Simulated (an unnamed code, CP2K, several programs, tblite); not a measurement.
Energy against volume for Ga₂BiAs, ordered on the zincblende lattice (P-4m2) with 4 atoms a cell, at fixed shape and fractional coordinates, computed by several methods (PBE and r2SCAN, where shown, with plane waves in the unnamed code); the cell shown is that of r2SCAN. With free coordinates or axes held, a curve is too stiff, and on another method's shape its minimum isn't the method's own volume. It is tetragonal, P-4m2 (No. 115); conventional cell a = 4.245 Å, c = 6.029 Å, 27.16 Å³ an atom. As has 4 Ga at 2.52 Å; Ga has 2 As at 2.52 Å and 2 Bi at 2.69 Å; Bi has 4 Ga at 2.69 Å. Computed, not measured; no magnetism was allowed, and whether the structure is a known phase isn't checked. Energies count from each curve's lowest point; fits are third-order Birch-Murnaghan.

```cif
data_structure
_symmetry_space_group_name_H-M 'P-4m2'
_symmetry_Int_Tables_number 115
_cell_length_a 4.2448
_cell_length_b 4.2448
_cell_length_c 6.0293
_cell_angle_alpha 90.000
_cell_angle_beta 90.000
_cell_angle_gamma 90.000
_cell_volume 108.64
loop_
_atom_site_label
_atom_site_type_symbol
_atom_site_symmetry_multiplicity
_atom_site_Wyckoff_symbol
_atom_site_fract_x
_atom_site_fract_y
_atom_site_fract_z
_atom_site_occupancy
As1 As 1 a 0.00000 0.00000 0.00000 1
Ga1 Ga 2 g 0.00000 0.50000 0.77452 1
Bi1 Bi 1 c 0.50000 0.50000 0.50000 1
```

GFN1-xTB (tblite), on the shape of the cell shown, as a cluster of 32 atoms at the zone centre:
```tsv
V (Å³/atom)	E (meV/atom)
23.900	480.12
25.530	264.50
27.159	126.44
28.789	43.37
30.418	0.00
```
The lowest point is an end point, so the minimum isn't bracketed.

GFN2-xTB (tblite), on the shape of the cell shown, as a cluster of 32 atoms at the zone centre:
```csv
V (Å³/atom),E (meV/atom)
23.900,482.28
25.530,305.12
27.159,154.37
28.789,57.00
30.418,0.00
```
The lowest point is an end point, so the minimum isn't bracketed.

light PBE (260 eV, its own mesh), on the shape of the cell shown:

| V (Å³/atom) | E (meV/atom) |
| --- | --- |
| 24.987 | 168.39 |
| 26.073 | 178.59 |
| 27.159 | 77.19 |
| 28.246 | 69.56 |
| 29.332 | 13.19 |
| 30.418 | 0.00 |

The points scatter about a smooth fit, as a low cutoff and a light mesh can make them, so no fit is quoted.

PBE, on the shape of its own relaxed cell:
```csv
V (Å³/atom),E (meV/atom)
26.676,16.84
27.528,4.09
28.379,0.00
29.230,3.19
30.082,12.52
```
V₀ = 28.41 Å³ an atom and B₀ = 45 GPa.

PBE/DZVP (CP2K), on the shape of the cell shown:
```
V (Å³/atom)  E (meV/atom)
     23.900        157.21
     25.530         59.13
     27.159          8.82
     28.789          0.00
     30.418         12.86
```
The points scatter about a smooth fit, so no fit is quoted.

Wall-clock times, where recorded: PBE single point in the unnamed code (11 runs, 4 atoms), 0.97 to 5.2 s each on 2 threads. They ran on AMD EPYC 7R43 (Zen 3). The times give a sense of scale. The hosts were shared with other jobs. The unnamed code was a development build.
